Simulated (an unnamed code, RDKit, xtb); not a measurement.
# [InSi2HF2]+: from the formula to a structure

Given the formula [InSi2HF2]+ (charge +1, odd number of electrons) and nothing else, which arrangement of the atoms is the most stable in the gas at 298.15 K, and what are its properties?

Plan: many cheap relaxations first (GFN2-xTB), then density-functional screening, relaxation at B3LYP-D3(BJ)/def2-SVP, vibrations and a final energy. The numbers are computed, not measured.

5 further runs of the same task are left out: 2 that didn't finish, 3 set aside as unsound or not needed.

**1. Drawing up candidates**

All bonding patterns within simple valence rules are listed by program: one Lewis structure each, at most two rings and one unusual centre or charged pair. O–O, O–halogen and N–halogen bonds and N–N–N chains are not drawn. That gives 19 candidates.

c042 F[Si+](F)[In][SiH]; c070 F/[SiH]=[Si+]\[In][F]; c107 F[Si]1(F)[SiH+][In]1; c185 F[Si+]1[In][Si@@H]1F; c187 F/[Si+]=[Si]/[InH][F]; c242 F[Si](F)=[Si+][InH]; c293 [F][In][Si](F)=[SiH+]; c324 F[Si]1[InH][Si+]1F; c370 F[SiH+][Si](F)[In]; c559 F[Si]1[SiH+][In]1[F]; c647 F/[Si+]=[SiH]\[In][F]; c666 F/[Si+]=[SiH]/[In][F]; c684 [F][In]([F])[Si]=[SiH+]; c799 F[Si](F)[SiH+][In]; c812 F[Si][In][SiH+]F; c841 F/[SiH]=[Si+]/[In][F]; c851 F/[Si+]=[Si](\F)[InH]; c884 F/[Si+]=[Si]\[InH][F]; c959 F/[Si+]=[Si](/F)[InH].

Candidates are built by distance geometry, with a force field where one applies, in up to four conformers (letters a to d). 10 starts with atoms placed at random are added, to find patterns that the rules miss.

**2. Search with GFN2-xTB**

All 72 starts are relaxed the same way. One of them, c517 (atoms placed at random), in full:

start.xyz reads:

```xyz
6
c517
F     -1.355900    -0.418930     0.250700
F     -0.719010     1.007710    -0.637620
In     0.700080    -0.558960    -0.275540
Si    -1.820130     1.021110     0.492810
Si    -0.047140     0.697710     1.426090
H      0.194900     1.129630    -1.693490
```

On the command line:

```
$ xtb start.xyz --gfn 2 --opt --chrg 1 --uhf 1
```

Standard output, shortened:

```text
* xtb version 6.7.1
[...]
          :  # basis functions                  39          :
[...]
          :  # electrons                        25          :
[...]
          :  Hamiltonian                  GFN2-xTB          :
[...]
          :  net charge                          1          :
          :  unpaired electrons                  1          :
[...]
   *** convergence criteria satisfied after 22 iterations ***
[...]
   *** GEOMETRY OPTIMIZATION CONVERGED AFTER 31 ITERATIONS ***
[...]
   *** convergence criteria satisfied after 3 iterations ***
[...]
         ::                     SUMMARY                     ::
         :::::::::::::::::::::::::::::::::::::::::::::::::::::
         :: total energy             -14.316134511304 Eh    ::
         :: gradient norm              0.000432782362 Eh/a0 ::
         :: HOMO-LUMO gap              0.471501431320 eV    ::
         ::.................................................::
         :: SCC energy               -14.333993813725 Eh    ::
         :: -> isotropic ES            0.117669679247 Eh    ::
         :: -> anisotropic ES         -0.016582574394 Eh    ::
         :: -> anisotropic XC         -0.013076197360 Eh    ::
         :: -> dispersion             -0.004935855270 Eh    ::
         :: repulsion energy           0.017859302421 Eh    ::
         :: add. restraining           0.000000000000 Eh    ::
         :: total charge               1.000000000000 e     ::
         :::::::::::::::::::::::::::::::::::::::::::::::::::::
[...]
        13        0.9999           -0.5073369             -13.8053 (HOMO)
        14        0.0001           -0.4900095             -13.3338 (LUMO)
[...]
     #   Z          covCN         q      C6AA      α(0)
     1   9 F        0.784    -0.291    12.223     4.130
     2   9 F        0.799    -0.284    12.140     4.116
     3  49 In       1.763     0.332   363.017    42.488
     4  14 Si       2.282     0.616   172.582    28.307
     5  14 Si       1.606     0.592   177.402    28.340
     6   1 H        0.757     0.035     2.600     2.543
[...]
     #   Z sym  total        # sym  WBO       # sym  WBO       # sym  WBO
 ---------------------------------------------------------------------------
     1   9 F    1.198 --     4 Si   0.996     3 In   0.146
     2   9 F    1.208 --     4 Si   1.003     3 In   0.150
     3  49 In   1.700 --     5 Si   0.773     6 H    0.549     2 F    0.150
                             1 F    0.146
     4  14 Si   2.894 --     2 F    1.003     1 F    0.996     5 Si   0.789
     5  14 Si   2.030 --     4 Si   0.789     3 In   0.773     6 H    0.419
     6   1 H    0.996 --     3 In   0.549     5 Si   0.419
 ---------------------------------------------------------------------------
[...]
molecular dipole:
                 x           y           z       tot (Debye)
 q only:       -0.103       0.957       2.713
   full:       -0.022       0.890       1.973       5.501
molecular quadrupole (traceless):
[...]
          | TOTAL ENERGY              -14.316134511304 Eh   |
          | GRADIENT NORM               0.000432782362 Eh/α |
          | HOMO-LUMO GAP               0.471501431320 eV   |
           -------------------------------------------------
[...]
```

**3. The minima found**

71 of the 72 relaxations converged; 40 ended on a minimum already found. 31 distinct structures remain, the lowest 22 here:

```csv
label,start,SMILES after,spin,energy (kcal/mol),note
c666a,drawn and random,[F][Si][SiH][F].[In] ‡,doublet,0.0,loosely bound
c841c,drawn,[F][SiH][Si][F][In] ‡,doublet,7.1,bonds changed
c841d,drawn,[F][SiH][Si][F][In] ‡,doublet,7.5,bonds changed
c851b,drawn,[F][Si][SiH][F].[In] ‡,doublet,7.7,fell apart
c799b,drawn and random,[F][Si]([F])[SiH].[In] ‡,doublet,12.4,fell apart
c070d,drawn,[F][SiH][Si][F][In] ‡,doublet,12.7,bonds changed
c559b,drawn,[F][Si]([F])[SiH].[In] ‡,doublet,15.9,loosely bound
c812d,drawn,F[Si][In][SiH+]F,doublet,17.0,
c812c,drawn,F[Si][In][SiH+]F,doublet,17.1,
c812b,drawn,F[Si][In][SiH+]F,doublet,18.8,
c242b,drawn,[F][Si]([F])[SiH].[In] ‡,doublet,20.7,loosely bound
c042a,drawn,[F][Si]([F])[In].[SiH] ‡,doublet,21.8,loosely bound
c083,random,[F][Si][In][SiH][F] ‡,doublet,23.9,
c042d,drawn,[F][Si][F].[SiH][In] ‡,doublet,24.0,loosely bound
c544,random,[F][Si][F].[SiH][In] ‡,doublet,25.0,loosely bound
c684a,drawn,[F][In].[F][SiH][Si] ‡,doublet,38.5,loosely bound
c559c,drawn,[F][In].[F][Si][SiH] ‡,doublet,47.5,loosely bound
c324a,drawn,F[Si]1[InH][Si+]1F,doublet,48.7,
c959b,drawn,[F][Si][Si]([F])[InH] ‡,doublet,50.1,
c959c,drawn,F[Si]1[InH][Si+]1F,doublet,52.9,bonds changed
c779,random,[FH].[Si][Si][F][In] ‡,doublet,54.6,fell apart
c884d,drawn,[F][Si]([F])[Si][InH] ‡,doublet,55.9,bonds changed
```

‡ marks the bonded skeleton alone, with all bonds drawn single: no Lewis structure was assigned that passes a check against the bond lengths.

GFN2-xTB has no spin polarisation, so it can't rank spin states and is rough for open shells.

**4. Screening with a density functional**

A choice of the minima (the low ones first, few conformers of a pattern, up to a cap) and the lowest that fell apart get a single point at r2SCAN-D4/def2-SVP on the tight-binding geometry, and one at HF/STO-3G for comparison. Within 40 kcal/mol but not screened, among others: c812b. The first, c666a:

input.yaml reads:

```yaml
crystal:
  periodic: [false, false, false]
  atoms:
    - {symbol: F, position_ang: [-3.306688, -0.539905, -0.162926]}
    - {symbol: F, position_ang: [-0.923666, 0.450337, 0.242269]}
    - {symbol: In, position_ang: [-1.653862, -1.794178, 1.318258]}
    - {symbol: Si, position_ang: [-3.636233, 0.886948, -1.192987]}
    - {symbol: Si, position_ang: [-1.556603, 1.687327, -0.800868]}
    - {symbol: H, position_ang: [-0.265227, 2.376245, -0.678271]}
basis:
  gaussian:
    orbitals: def2-SVP
total_charge: 1
magnetization:
  spin_polarized: true
  initial_magnetization: 1
hamiltonian:
  xc: {name: r2SCAN}
  dispersion: d4
scf:
  lower_state_search: "off"
output: {orbitals: {seedname: orbitals}}
```

On the command line:

```
$ dft run input.yaml --threads 2 --pin off --max-ram 4350MiB --events-out events.jsonl --progress --plain --runs-dir runs
```

Standard output, shortened:

```text
Warning: RAYON_NUM_THREADS=2 ignored (pool sized by the plan → 2); use --threads N
Functional definition: r2SCAN
  name "r2SCAN"
[...]
1062 factors; their error is unknown
[...]
mean field -26362.50765282 eV, -968.8042870917 hartree, gradient 8.0e-6 eV, S^2 0.760977; 0 other end points of the search recorded, 0 dependent functions left out
reference -26362.50767013 eV, -968.8042877279 hartree; 34, 33 occupied and 61, 62 virtual orbitals, 1062 factors
Total energy: -26362.55514507 eV, -968.8060323996 hartree
Checks for a lower state left out: stability, starts, cluster_reference, orbital_swaps, neighbouring_geometries, increment
```

Wall time 4.8 s (2 threads of Intel Xeon Platinum 8259CL at 2.50GHz (Skylake/Cascade Lake), shared host).

Relative energies in kcal/mol, each column from its lowest structure that stays in one piece:

```csv
label,SMILES,spin,GFN2-xTB,HF/STO-3G,r2SCAN-D4/def2-SVP
c242b,[F][Si]([F])[SiH].[In] ‡,doublet,20.7,4.0,0.0
c666a,[F][Si][SiH][F].[In] ‡,doublet,0.0,0.0,4.6
c851b,[F][Si][SiH][F].[In] ‡,doublet,7.7,3.9,6.1
c841c,[F][SiH][Si][F][In] ‡,doublet,7.1,12.5,10.4
c841d,[F][SiH][Si][F][In] ‡,doublet,7.5,14.4,11.2
c070d,[F][SiH][Si][F][In] ‡,doublet,12.7,12.6,12.1
c544,[F][Si][F].[SiH][In] ‡,doublet,25.0,13.8,33.3
c559b,[F][Si]([F])[SiH].[In] ‡,doublet,15.9,12.8,33.3
c083,[F][Si][In][SiH][F] ‡,doublet,23.9,22.7,36.2
c812d,F[Si][In][SiH+]F,doublet,17.0,25.9,40.4
c812c,F[Si][In][SiH+]F,doublet,17.1,26.0,40.4
c042a,[F][Si]([F])[In].[SiH] ‡,doublet,21.8,30.1,41.1
c042d,[F][Si][F].[SiH][In] ‡,doublet,24.0,29.1,41.6
c684a,[F][In].[F][SiH][Si] ‡,doublet,38.5,41.7,61.1
```

‡ marks the bonded skeleton alone, with all bonds drawn single: no Lewis structure was assigned that passes a check against the bond lengths.

Measured from c242b, GFN2-xTB misplaces c812d by 44 kcal/mol against r2SCAN-D4/def2-SVP, so minima dropped on its energies alone could hide the lowest isomer.

**5. Patterns that tight binding lost**

Some ordinary bonding patterns rearranged or fell apart under GFN2-xTB. Their starts are relaxed at r2SCAN-D4/def2-SVP instead (label ending in r). The first, c070ar:

input.yaml reads:

```yaml
crystal:
  periodic: [false, false, false]
  atoms:
    - {symbol: F, position_ang: [-2.251267, 0.327801, 0.890493]}
    - {symbol: F, position_ang: [1.967298, -0.578032, -3.864536]}
    - {symbol: In, position_ang: [0.385918, 0.797177, -3.609624]}
    - {symbol: Si, position_ang: [-1.639948, 1.741962, 0.209107]}
    - {symbol: Si, position_ang: [-0.632687, 1.577268, -1.617987]}
    - {symbol: H, position_ang: [-2.159181, 3.047195, 0.586547]}
basis:
  gaussian: {orbitals: def2-SVP}
total_charge: 1
magnetization: {spin_polarized: true, initial_magnetization: 1}
hamiltonian: {xc: {name: r2SCAN}, dispersion: d4}
relax: {f_tol: 0.01}
output: {orbitals: {seedname: orbitals}}
```

On the command line:

```
$ dft run input.yaml --threads 2 --pin off --max-ram 4350MiB --events-out events.jsonl --progress --plain --runs-dir runs
```

Standard output, shortened:

```text
Warning: RAYON_NUM_THREADS=2 ignored (pool sized by the plan → 2); use --threads N
[...]
[... 2 set-up lines as earlier in the session ...]
[...]
1062 factors; their error is unknown
[...]
mean field -26358.72715739 eV, -968.6653564472 hartree, gradient 6.5e-6 eV, S^2 1.371163; 10 other end points of the search recorded, 0 dependent functions left out
[...]
reference -26358.72717646 eV, -968.6653571480 hartree; 34, 33 occupied and 61, 62 virtual orbitals, 1062 factors
relax step   1: F+E_penalty+E_count = -26358.76379336 eV  Δ(F+E_penalty+E_count) = +0.000e0 eV  max|allowed force component| = 2.756e0 eV/Å  Δτ_max = 0.0000 Å  (310 SCF iters, accepted)
[...]
relax step   5: F+E_penalty+E_count = -26360.45407282 eV  Δ(F+E_penalty+E_count) = -2.524e-1 eV  max|allowed force component| = 9.117e-1 eV/Å  Δτ_max = 0.1950 Å  (53 SCF iters, accepted)
[...]
1062 factors; their error is unknown
[...]
mean field -26361.22019374 eV, -968.7569738433 hartree, gradient 2.5e-5 eV, S^2 0.757956; 1 other end points of the search recorded, 0 dependent functions left out
[...]
reference -26361.22021350 eV, -968.7569745694 hartree; 34, 33 occupied and 61, 62 virtual orbitals, 1062 factors
Total energy: -26361.25980405 eV, -968.7584294952 hartree
Atom 0 at    -1.273080     0.195138    -0.137797 Å, force    -0.000058    -0.000784     0.000351 eV/Å
Atom 1 at     1.076719    -0.995754    -3.269397 Å, force    -0.000323     0.000803    -0.000101 eV/Å
Atom 2 at     0.334349     0.665327    -2.653426 Å, force    -0.000220     0.000893     0.000626 eV/Å
Atom 3 at    -1.514862     1.799323    -0.249666 Å, force    -0.000985     0.003276     0.000487 eV/Å
Atom 4 at    -0.583323     3.033247    -1.988149 Å, force     0.001420    -0.002270    -0.001640 eV/Å
Atom 5 at    -2.369669     2.216090     0.892436 Å, force     0.000165    -0.001918     0.000277 eV/Å
Dipole moment:    -0.569863     1.055444     0.535693 e Å
```

Run time: 3.1 min. Hardware: 2 threads of Intel Xeon Platinum 8259CL at 2.50GHz (Skylake/Cascade Lake), shared host.

Energies at r2SCAN-D4/def2-SVP after that relaxation, from the lowest structure of the screen (which was not relaxed at this level):

```csv
label,SMILES,spin,energy (kcal/mol)
c070ar,[F][SiH][Si][In][F] ‡,doublet,34.5
c107ar,[F][Si]([F])[SiH][In] ‡,doublet,-7.6
c185ar,[F][SiH][Si]([F])[In] ‡,doublet,2.3
c293ar,[F][In][Si]([F])[SiH] ‡,doublet,50.7
```

‡ marks the bonded skeleton alone, with all bonds drawn single: no Lewis structure was assigned that passes a check against the bond lengths.

**6. Third filter: density-functional geometries**

6 candidates are relaxed at B3LYP-D3(BJ)/def2-SVP (chosen among the lowest in one piece). The first, c107ar:

input.yaml reads:

```yaml
crystal:
  periodic: [false, false, false]
  atoms:
    - {symbol: F, position_ang: [-2.565344, -0.468849, -2.500536]}
    - {symbol: F, position_ang: [-0.166146, -0.326984, -1.558321]}
    - {symbol: In, position_ang: [-0.661540, 1.914237, 3.068133]}
    - {symbol: Si, position_ang: [-1.695707, 0.005595, -1.254598]}
    - {symbol: Si, position_ang: [-2.360076, 0.993550, 0.675534]}
    - {symbol: H, position_ang: [-3.815559, 0.994664, 0.284236]}
basis:
  gaussian:
    orbitals: def2-SVP
total_charge: 1
magnetization:
  spin_polarized: true
  initial_magnetization: 1
hamiltonian:
  xc: {name: B3LYP}
  dispersion: d3bj
relax:
  f_tol: 0.003
```

On the command line:

```
$ dft run input.yaml --threads 2 --pin off --max-ram 4350MiB --events-out events.jsonl --progress --plain --runs-dir runs
```

Standard output, shortened:

```text
Warning: RAYON_NUM_THREADS=2 ignored (pool sized by the plan → 2); use --threads N
[...]
Functional definition: B3LYP
  name "B3LYP"
[...]
1041 factors; integrals over basis functions are off by at most 3.8e-4 eV
[...]
mean field -26367.74558125 eV, -968.9967774110 hartree, gradient 4.6e-5 eV, S^2 0.754264; 0 other end points of the search recorded, 0 dependent functions left out
[...]
reference -26367.74583334 eV, -968.9967866752 hartree; 34, 33 occupied and 61, 62 virtual orbitals, 1041 factors
relax step   1: F+E_penalty+E_count = -26368.10975160 eV  Δ(F+E_penalty+E_count) = +0.000e0 eV  max|allowed force component| = 1.564e-1 eV/Å  Δτ_max = 0.0000 Å  (32 SCF iters, accepted)
[...]
relax step   3: F+E_penalty+E_count = -26368.11491102 eV  Δ(F+E_penalty+E_count) = -2.430e-3 eV  max|allowed force component| = 3.974e-2 eV/Å  Δτ_max = 0.0514 Å  (31 SCF iters, accepted)
[...]
1041 factors; integrals over basis functions are off by at most 4.2e-4 eV
mean field -26367.74672957 eV, -968.9968196111 hartree, gradient 1.5e-5 eV, S^2 0.754125; 1 other end points of the search recorded, 0 dependent functions left out
[...]
reference -26367.74698374 eV, -968.9968289515 hartree; 34, 33 occupied and 61, 62 virtual orbitals, 1041 factors
Total energy: -26368.11724284 eV, -969.0104357227 hartree
Atom 0 at    -2.475719    -0.495867    -2.525032 Å, force    -0.000702    -0.000467    -0.000647 eV/Å
Atom 1 at    -0.154774    -0.258272    -1.416703 Å, force    -0.001544    -0.000085     0.000279 eV/Å
Atom 2 at    -0.496505     1.831378     2.943693 Å, force    -0.000211     0.000057    -0.000288 eV/Å
Atom 3 at    -1.716795     0.023920    -1.223928 Å, force     0.002731     0.000504    -0.000412 eV/Å
Atom 4 at    -2.489070     1.018119     0.681139 Å, force    -0.000198    -0.000111     0.001126 eV/Å
Atom 5 at    -3.931509     0.992935     0.255280 Å, force    -0.000076     0.000103    -0.000059 eV/Å
Dipole moment:     0.020552     0.303617     0.652258 e Å
```

It took 51 s on 2 threads of Intel Xeon Platinum 8259CL at 2.50GHz (Skylake/Cascade Lake), shared host.

Energy change by step (eV): 0.0000, -0.0027, -0.0052, -0.0057, -0.0064, -0.0066, -0.0069, -0.0072, -0.0072, -0.0072, -0.0072.

After the run. Bond lengths: F1–Si4 1.593 Å, F2–Si4 1.599 Å, Si4–Si5 2.283 Å, Si5–H6 1.504 Å. Angles: F1–Si4–F2 108.0°, F1–Si4–Si5 131.5°, F2–Si4–Si5 120.5°, Si4–Si5–H6 94.6°.

**7. After refinement**

```csv
label,spin,r2SCAN-D4/def2-SVP (kcal/mol),"B3LYP-D3(BJ)/def2-SVP, relaxed (kcal/mol)",time,note
c666a,doublet,4.6,0.0,59 s,
c107ar,doublet,-7.6,4.0,51 s,rearranged to [F][Si]([F])[SiH].[In] ‡
c242b,doublet,0.0,4.2,61 s,
c841c,doublet,10.4,8.0,1.9 min,
c841d,doublet,11.2,8.0,1.8 min,same minimum as c841c
c185ar,doublet,2.3,12.2,45 s,rearranged to [F][Si][SiH][F].[In] ‡
```

‡ marks the bonded skeleton alone, with all bonds drawn single: no Lewis structure was assigned that passes a check against the bond lengths.

c666a: Bond lengths: F1–Si4 1.733 Å, F2–Si5 1.681 Å, Si4–Si5 2.381 Å, Si5–H6 1.489 Å. Angles: F1–Si4–Si5 87.5°, F2–Si5–Si4 109.4°, F2–Si5–H6 105.9°, Si4–Si5–H6 144.7°.

c107ar: Bond lengths: F1–Si4 1.593 Å, F2–Si4 1.599 Å, Si4–Si5 2.283 Å, Si5–H6 1.504 Å. Angles: F1–Si4–F2 108.0°, F1–Si4–Si5 131.5°, F2–Si4–Si5 120.5°, Si4–Si5–H6 94.6°.

c242b: Bond lengths: F1–Si4 1.627 Å, F2–Si4 1.593 Å, Si4–Si5 2.291 Å, Si5–H6 1.504 Å. Angles: F1–Si4–F2 106.9°, F1–Si4–Si5 108.4°, F2–Si4–Si5 144.7°, Si4–Si5–H6 99.0°.

c841c: Bond lengths: F2–In3 2.339 Å, F1–Si4 1.613 Å, F2–Si5 1.789 Å, Si4–Si5 2.348 Å, Si4–H6 1.494 Å. Angles: In3–F2–Si5 155.9°, F1–Si4–Si5 119.7°, F2–Si5–Si4 89.9°, F1–Si4–H6 108.6°, Si5–Si4–H6 131.7°.

**8. Harmonic analysis of the finalists**

The lowest few in one piece go on as finalists (c185ar drops out). Harmonic vibrations at B3LYP-D3(BJ)/def2-SVP test each finalist and give the zero-point energy and the thermal terms. The first, c666a:

input.yaml reads:

```yaml
basis:
  gaussian:
    orbitals: def2-SVP
crystal:
  periodic: [false, false, false]
  atoms:
    - symbol: F
      position_ang: [-3.375406, -0.532575, -0.198771]
    - symbol: F
      position_ang: [-0.721029, 0.394468, 0.360132]
    - symbol: In
      position_ang: [-1.792572, -1.791293, 1.260059]
    - symbol: Si
      position_ang: [-3.643957, 0.867838, -1.183939]
    - symbol: Si
      position_ang: [-1.422676, 1.539987, -0.651225]
    - symbol: H
      position_ang: [-0.386639, 2.588349, -0.860781]
total_charge: 1
magnetization:
  spin_polarized: true
  initial_magnetization: 1
hamiltonian:
  xc: {name: B3LYP}
  dispersion: d3bj
scf:
  lower_state_search: "off"
phonons: {}
```

On the command line:

```
$ dft run input.yaml --threads 2 --pin off --max-ram 4350MiB --events-out events.jsonl --progress --plain --runs-dir runs
```

Standard output, shortened:

```text
Warning: RAYON_NUM_THREADS=2 ignored (pool sized by the plan → 2); use --threads N
[... 2 set-up lines as earlier in the session ...]
[...]
1046 factors; integrals over basis functions are off by at most 3.5e-4 eV
[...]
mean field -26367.86937812 eV, -969.0013268623 hartree, gradient 6.1e-6 eV, S^2 0.754810; 0 other end points of the search recorded, 0 dependent functions left out
[...]
reference -26367.86963249 eV, -969.0013362100 hartree; 34, 33 occupied and 61, 62 virtual orbitals, 1046 factors
[...]
1046 factors; integrals over basis functions are off by at most 3.5e-4 eV
mean field -26367.86939406 eV, -969.0013274480 hartree, gradient 2.2e-6 eV, S^2 0.754808; 0 other end points of the search recorded, 0 dependent functions left out
[...]
reference -26367.86964838 eV, -969.0013367939 hartree; 34, 33 occupied and 61, 62 virtual orbitals, 1046 factors
[...]
reference -26367.86963123 eV, -969.0013361638 hartree; 34, 33 occupied and 61, 62 virtual orbitals, 1046 factors
Total energy: -26368.29127821 eV, -969.0168314045 hartree
Atom 0 at    -3.375406    -0.532575    -0.198771 Å, force    -0.000095     0.000083    -0.000099 eV/Å
Atom 1 at    -0.721029     0.394468     0.360132 Å, force     0.000426    -0.000072     0.000234 eV/Å
Atom 2 at    -1.792572    -1.791293     1.260059 Å, force    -0.000239     0.000132    -0.000182 eV/Å
Atom 3 at    -3.643957     0.867838    -1.183939 Å, force     0.000265    -0.000253     0.000284 eV/Å
Atom 4 at    -1.422676     1.539987    -0.651225 Å, force    -0.000605    -0.000167    -0.000184 eV/Å
Atom 5 at    -0.386639     2.588349    -0.860781 Å, force     0.000248     0.000277    -0.000054 eV/Å
Dipole moment:     0.072384     0.139129    -0.055485 e Å
Vibrations: 42.80 77.50 106.71 120.41 184.85 188.30 266.79 394.46 635.76 743.04 788.40 2232.77 cm⁻¹, zero-point energy 0.358425 eV
Checks for a lower state left out: stability, starts, cluster_reference, orbital_swaps, neighbouring_geometries, increment
```

Wall time 2.5 min (2 threads of Intel Xeon Platinum 8259CL at 2.50GHz (Skylake/Cascade Lake), shared host).

**9. Zero-point energy and free-energy terms**

At 298.15 K and 1 atm, ideal gas, rigid rotor and harmonic oscillator:

```csv
label,SMILES,spin,point group,lowest mode (cm⁻¹),zero-point (kcal/mol),G − E (kcal/mol)
c666a,[F][Si][SiH][F].[In] ‡,doublet,Cs,43,8.3,-14.8
c107ar,[F][Si]([F])[SiH].[In] ‡,doublet,Cs,20,8.8,-15.2
c242b,[F][Si]([F])[SiH].[In] ‡,doublet,Cs,28,8.6,-14.8
c841c,[F][SiH][Si][F][In] ‡,doublet,Cs,28,8.4,-15.3
```

‡ marks the bonded skeleton alone, with all bonds drawn single: no Lewis structure was assigned that passes a check against the bond lengths.

(Continued in part 2 of 2.)
